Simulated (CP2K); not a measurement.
# AlGeH4Cl (SMILES [Cl][AlH][GeH3]): BLYP-D3(BJ)/DZVP-MOLOPT-SR-GTH (core potential), part 2 of 2

CP2K 2026.2. Earlier steps stand in the parts before.

## (3) The distorted shape, same level

molecule.inp reads:

```
&FORCE_EVAL
   METHOD QS
   &DFT
      BASIS_SET_FILE_NAME BASIS_MOLOPT
      POTENTIAL_FILE_NAME GTH_POTENTIALS
      &QS
         METHOD GPW
         EPS_DEFAULT 1.0E-10
      &END QS
      &MGRID
         CUTOFF 400
         REL_CUTOFF 50
         NGRIDS 4
      &END MGRID
      &POISSON
         PERIODIC NONE
         POISSON_SOLVER MULTIPOLE
      &END POISSON
      &SCF
         SCF_GUESS ATOMIC
         EPS_SCF 1.0E-06
         MAX_SCF 80
         ADDED_MOS 3
         &DIAGONALIZATION
            ALGORITHM STANDARD
         &END DIAGONALIZATION
         &MIXING
            METHOD BROYDEN_MIXING
            ALPHA 0.4
            NBUFFER 8
         &END MIXING
      &END SCF
      &XC
         &XC_FUNCTIONAL BLYP
         &END XC_FUNCTIONAL
         &VDW_POTENTIAL
            POTENTIAL_TYPE PAIR_POTENTIAL
            &PAIR_POTENTIAL
               TYPE DFTD3(BJ)
               PARAMETER_FILE_NAME dftd3.dat
               REFERENCE_FUNCTIONAL BLYP
               R_CUTOFF 15
            &END PAIR_POTENTIAL
         &END VDW_POTENTIAL
      &END XC
      &PRINT
         &MOMENTS
            PERIODIC F
            REFERENCE COM
            MAX_MOMENT 1
         &END MOMENTS
         &MO ON
            ENERGIES T
            OCCUPATION_NUMBERS T
            NDIGITS 6
            &EACH
               QS_SCF 0
            &END EACH
            ADD_LAST NUMERIC
         &END MO
         &HIRSHFELD OFF
         &END HIRSHFELD
      &END PRINT
   &END DFT
   &SUBSYS
      &CELL
         ABC 11.7 11.9 9.4
         PERIODIC NONE
      &END CELL
      &COORD
         Cl    -2.638288    -1.868407    -0.091227
         Al    -0.564388    -1.655907     0.180173
         Ge     0.501100     0.959800    -0.093300
         H      0.240512    -2.973207     0.515673
         H      0.225700     1.522500    -1.499900
         H     -0.144000     1.926400     0.916800
         H      2.023700     0.997300     0.133100
      &END COORD
      &TOPOLOGY
         &CENTER_COORDINATES
         &END CENTER_COORDINATES
      &END TOPOLOGY
      &KIND Cl
         BASIS_SET DZVP-MOLOPT-SR-GTH-q7
         POTENTIAL GTH-BLYP-q7
      &END KIND
      &KIND Al
         BASIS_SET DZVP-MOLOPT-SR-GTH-q3
         POTENTIAL GTH-BLYP-q3
      &END KIND
      &KIND Ge
         BASIS_SET DZVP-MOLOPT-SR-GTH-q4
         POTENTIAL GTH-BLYP-q4
      &END KIND
      &KIND H
         BASIS_SET DZVP-MOLOPT-SR-GTH-q1
         POTENTIAL GTH-BLYP-q1
      &END KIND
   &END SUBSYS
&END FORCE_EVAL

&GLOBAL
   PROJECT_NAME molecule
   RUN_TYPE ENERGY
   PRINT_LEVEL MEDIUM
&END GLOBAL
```

Launch:

```bash
OMP_NUM_THREADS=1 cp2k.psmp -i molecule.inp -o molecule.out
```

Output:

```text
CP2K| version string:                                       CP2K version 2026.2
 CP2K| Input file name                                              molecule.inp

 GLOBAL| Basis set file name                                        BASIS_MOLOPT
 GLOBAL| Potential file name                                      GTH_POTENTIALS
 GLOBAL| Coordinate file name                                      __STD_INPUT__
 GLOBAL| Method name                                                        CP2K
 GLOBAL| Project name                                                   molecule
 GLOBAL| Run type                                                         ENERGY
 GLOBAL| FFT library                                                       FFTW3
 GLOBAL| Diagonalization library                                       ScaLAPACK
 GLOBAL| Global print level                                               MEDIUM
 GLOBAL| Total number of message passing processes                             1
 GLOBAL| Number of threads for this process                                    1
 GLOBAL| CPU model name                                                  UNKNOWN

 CELL| Volume [angstrom^3]:                                          1308.762000
 CELL| Vector a [angstrom]:      11.700     0.000     0.000   |a| =    11.700000
 CELL| Vector b [angstrom]:       0.000    11.900     0.000   |b| =    11.900000
 CELL| Vector c [angstrom]:       0.000     0.000     9.400   |c| =     9.400000
 CELL| Angle (b,c), alpha [degree]:                                    90.000000
 CELL| Angle (a,c), beta  [degree]:                                    90.000000
 CELL| Angle (a,b), gamma [degree]:                                    90.000000
 CELL| Numerically orthorhombic:                                             YES
 CELL| Periodicity                                                          NONE

 GENERATE|  Preliminary Number of Bonds generated:                             0
 GENERATE|  Achieved consistency in connectivity generation.

 PW_GRID| Information for grid number                                          1
 PW_GRID| Cutoff [a.u.]                                                     22.5
 PW_GRID| spherical cutoff:                                                   NO
 PW_GRID|   Bounds   1              0      49                Points:          50
 PW_GRID|   Bounds   2              0      49                Points:          50
 PW_GRID|   Bounds   3              0      49                Points:          50
 PW_GRID| Volume element (a.u.^3)  0.7066E-01     Volume (a.u.^3)      8831.9639
 PW_GRID| Grid span                                                    HALFSPACE

 DFT| Spin restricted Kohn-Sham (RKS) calculation                            RKS
 DFT| Multiplicity                                                             1
 DFT| Number of spin states                                                    1
 DFT| Charge                                                                   0
 DFT| Self-interaction correction (SIC)                                       NO
 DFT| Cutoffs: density                                              1.000000E-10
 DFT|          gradient                                             1.000000E-10
 DFT|          tau                                                  1.000000E-10
 DFT|          cutoff_smoothing_range                               0.000000E+00
 DFT| XC density smoothing                                                  NONE
 DFT| XC derivatives                                                          PW

 FUNCTIONAL| BECKE88:
 FUNCTIONAL| LYP:

 vdW POTENTIAL|                                                   Pair Potential
 vdW POTENTIAL|          DFT-D3 (Version 3.1)
 vdW POTENTIAL|          Potential Form: S. Grimme et al, JCP 132: 154104 (2010)
 vdW POTENTIAL|          BJ Damping: S. Grimme et al, JCC 32: 1456 (2011)
 vdW POTENTIAL|          Cutoff Radius [Bohr]:                             28.35
 vdW POTENTIAL|          s6 Scaling Factor:                               1.0000
 vdW POTENTIAL|          a1 Damping Factor:                               0.4298
 vdW POTENTIAL|          s8 Scaling Factor:                               2.6996
 vdW POTENTIAL|          a2 Damping Factor:                               4.2359
 vdW POTENTIAL|          Cutoff for CN calculation:                   0.1000E-05

 QS| Method:                                                                 GPW
 QS| Density plane wave grid type                        NON-SPHERICAL FULLSPACE
 QS| Number of grid levels:                                                    4
 QS| Density cutoff [a.u.]:                                                200.0
 QS| Multi grid cutoff [a.u.]: 1) grid level                               200.0
 QS|                           2) grid level                                66.7
 QS|                           3) grid level                                22.2
 QS|                           4) grid level                                 7.4
 QS| Grid level progression factor:                                          3.0
 QS| Relative density cutoff [a.u.]:                                        25.0
 QS| Interaction thresholds: eps_pgf_orb:                                1.0E-05
 QS|                         eps_filter_matrix:                          0.0E+00
 QS|                         eps_core_charge:                            1.0E-12
 QS|                         eps_rho_gspace:                             1.0E-10
 QS|                         eps_rho_rspace:                             1.0E-10
 QS|                         eps_gvg_rspace:                             1.0E-05
[... 194 lines left out ...]
 Energy components [Hartree]           Total Energy ::          -14.762153144789
[... 1 line left out ...]
                                     Kinetic Energy ::            5.545919777344
[... 2 lines left out ...]
                                        Core Energy ::          -24.668770998692
[... 1 line left out ...]
                                     Coulomb Energy ::           12.650738792697
[... 1 line left out ...]
                       Local Pseudopotential Energy ::          -33.403208279841
[... 22 lines left out ...]
                  Iteration          Convergence                     Energy [au]
[... 7 lines left out ...]
                                        Band Energy ::           -0.558428153893
[... 1 line left out ...]
                                   Potential Energy ::           -2.554131490382
[... 2 lines left out ...]
                                          XC Energy ::           -0.605255956657
[... 1 line left out ...]
                       Total Pseudopotential Energy ::           -3.491812871975
[... 1 line left out ...]
                    Nonlocal Pseudopotential Energy ::            0.469485660522
[... 32 lines left out ...]
 Energy components [Hartree]           Total Energy ::           -3.693140975775
[... 1 line left out ...]
                                     Kinetic Energy ::            1.475763852460
[... 2 lines left out ...]
                                        Core Energy ::           -5.710809219088
[... 1 line left out ...]
                                     Coulomb Energy ::            3.011189980079
[... 1 line left out ...]
                       Local Pseudopotential Energy ::           -7.652778441097
[... 21 lines left out ...]
                  Iteration          Convergence                     Energy [au]
[... 6 lines left out ...]
                                        Band Energy ::           -0.076411041070
[... 1 line left out ...]
                                   Potential Energy ::           -1.146778023480
[... 2 lines left out ...]
                                          XC Energy ::           -0.314218931967
[... 1 line left out ...]
                       Total Pseudopotential Energy ::           -1.238644281395
[... 1 line left out ...]
                    Nonlocal Pseudopotential Energy ::            0.000000000000
[... 22 lines left out ...]
  Decoupling Energy:                                              -0.0000392203
[... 3 lines left out ...]
  Decoupling Energy:                                              -0.0000729360
[... 3 lines left out ...]
  Decoupling Energy:                                              -0.0000693959
[... 3 lines left out ...]
  Decoupling Energy:                                              -0.0000652957
[... 3 lines left out ...]
  Decoupling Energy:                                              -0.0000643149
[... 3 lines left out ...]
  Decoupling Energy:                                              -0.0000643147
[... 3 lines left out ...]
  Decoupling Energy:                                              -0.0000643433
[... 3 lines left out ...]
  Decoupling Energy:                                              -0.0000643162
[... 3 lines left out ...]
  Decoupling Energy:                                              -0.0000643071
[... 2 lines left out ...]
  *** SCF run converged in    17 steps ***

  Electronic density on regular grids:        -18.0000000000        0.0000000000
  Core density on regular grids:               17.9999999970       -0.0000000030
  Total charge density on r-space grids:       -0.0000000030
  Total charge density g-space grids:          -0.0000000030

  Overlap energy of the core charge distribution:               0.00000179532038
  Self energy of the core charge distribution:                -53.35592366902855
  Core Hamiltonian energy:                                     12.82104144357387
  Hartree energy:                                              23.43356316090120
  Exchange-correlation energy:                                 -6.12433901855637
  Dispersion energy:                                           -0.01081531828390

  Total energy:                                               -23.23647160607337

 MO| EIGENVALUES AND OCCUPATION NUMBERS
 MO|
 MO|  Index      Eigenvalue [a.u.]        Eigenvalue [eV]             Occupation
 MO|      1              -0.731974             -19.918036               2.000000
 MO|      2              -0.485193             -13.202781               2.000000
 MO|      3              -0.377138             -10.262439               2.000000
[... 8 lines of this table left out ...]
 MO|     12               0.001836               0.049952               0.000000
 MO| Sum:                                                              18.000000
 MO| E(Fermi):           -0.216753 a.u.         -5.898143 eV
 MO| Band gap:            0.136277 a.u.          3.708278 eV

 !-----------------------------------------------------------------------------!
                     Mulliken Population Analysis

 #  Atom  Element  Kind  Atomic population                           Net charge
       1     Cl       1          7.279191                             -0.279191
       2     Al       2          2.730664                              0.269336
       3     Ge       3          4.202538                             -0.202538
       4     H        4          0.948611                              0.051389
       5     H        4          0.945574                              0.054426
       6     H        4          0.945654                              0.054346
       7     H        4          0.947767                              0.052233
 # Total charge                             18.000000                 -0.000000

 !-----------------------------------------------------------------------------!

 ELECTRIC/MAGNETIC MOMENTS
  Reference Point [Bohr]             10.68468173     11.69344101      9.36359695
  Charges
    Electronic=    -18.00000000    Core=    18.00000000    Total=     0.00000000
  Dipoles are based on the traditional operator.
  Dipole moment [Debye]
    X=  0.1237752E+01 Y= -0.7137153E-02 Z=  0.1812604E+00  Total=      1.2509745

 ENERGY| Total FORCE_EVAL ( QS ) energy [hartree]            -23.236471606073369

 MEMORY| Estimated peak process memory [MiB]                                1802

 -------------------------------------------------------------------------------
 ----                             MULTIGRID INFO                            ----
 -------------------------------------------------------------------------------
 count for grid        1:           8385          cutoff [a.u.]          200.00
 count for grid        2:           8054          cutoff [a.u.]           66.67
 count for grid        3:           5515          cutoff [a.u.]           22.22
 count for grid        4:           1327          cutoff [a.u.]            7.41
 total gridlevel count  :          23281

 -------------------------------------------------------------------------------
 -                                                                             -
 -                                T I M I N G                                  -
 -                                                                             -
 -------------------------------------------------------------------------------
 SUBROUTINE                       CALLS  ASD         SELF TIME        TOTAL TIME
                                MAXIMUM       AVERAGE  MAXIMUM  AVERAGE  MAXIMUM
 CP2K                                 1  1.0    0.101    0.101   29.798   29.798
 qs_energies                          1  2.0    0.000    0.000   28.994   28.994
 scf_env_do_scf                       1  3.0    0.000    0.000   28.172   28.172
 scf_env_do_scf_inner_loop           17  4.0    0.001    0.001   28.172   28.172
 fft_wrap_pw1pw2                    311 10.1    0.005    0.005   20.054   20.054
 qs_ks_update_qs_env                 17  5.0    0.000    0.000   19.790   19.790
 rebuild_ks_matrix                   17  6.0    0.000    0.000   19.789   19.789
 qs_ks_build_kohn_sham_matrix        17  7.0    0.002    0.002   19.789   19.789
 fft_wrap_pw1pw2_200                206 11.4    1.802    1.802   19.460   19.460
 qs_vxc_create                       17  8.0    0.000    0.000   14.659   14.659
 xc_vxc_pw_create                    17  9.0    0.195    0.195   14.659   14.659
 fft3d_s                            312 12.0   11.355   11.355   11.367   11.367
 xc_pw_derive                       102 11.0    0.001    0.001   10.577   10.577
 xc_pw_divergence                    17 10.0    0.000    0.000    7.796    7.796
 xc_rho_set_and_dset_create          17 10.0    0.636    0.636    6.605    6.605
 -------------------------------------------------------------------------------

 -------------------------------------------------------------------------------
```

Run time: 30 s. Hardware: 1 thread of Arm Neoverse V1, shared host; peak memory 1.8 GiB.

## (4) Results

What follows sums up all 2 parts.

At BLYP-D3(BJ)/DZVP-MOLOPT-SR-GTH (core potential):

| quantity | value |
| --- | --- |
| first shape: total energy | -23.24953 Eh |
| first shape: dipole moment | 1.35 D |
| first shape: HOMO energy | -6.26 eV |
| first shape: LUMO energy | -2.22 eV |
| first shape: HOMO–LUMO gap | 4.05 eV |
| first shape: dispersion energy | -30.13 kJ/mol |
| distorted shape: total energy | -23.23647 Eh |
| distorted shape: dipole moment | 1.25 D |
| distorted shape: HOMO energy | -5.90 eV |
| distorted shape: LUMO energy | -2.19 eV |
| distorted shape: HOMO–LUMO gap | 3.71 eV |
| distorted shape: dispersion energy | -28.40 kJ/mol |
| energy change with the Al2–Ge3 bond stretched from 2.467 to 2.838 Å | 0.355 eV |

What this shows: With the Al2–Ge3 bond stretched from 2.467 to 2.838 Å the energy rises by 0.36 eV (8.2 kcal/mol). The first shape isn't relaxed at this level, so the change isn't measured from a minimum.
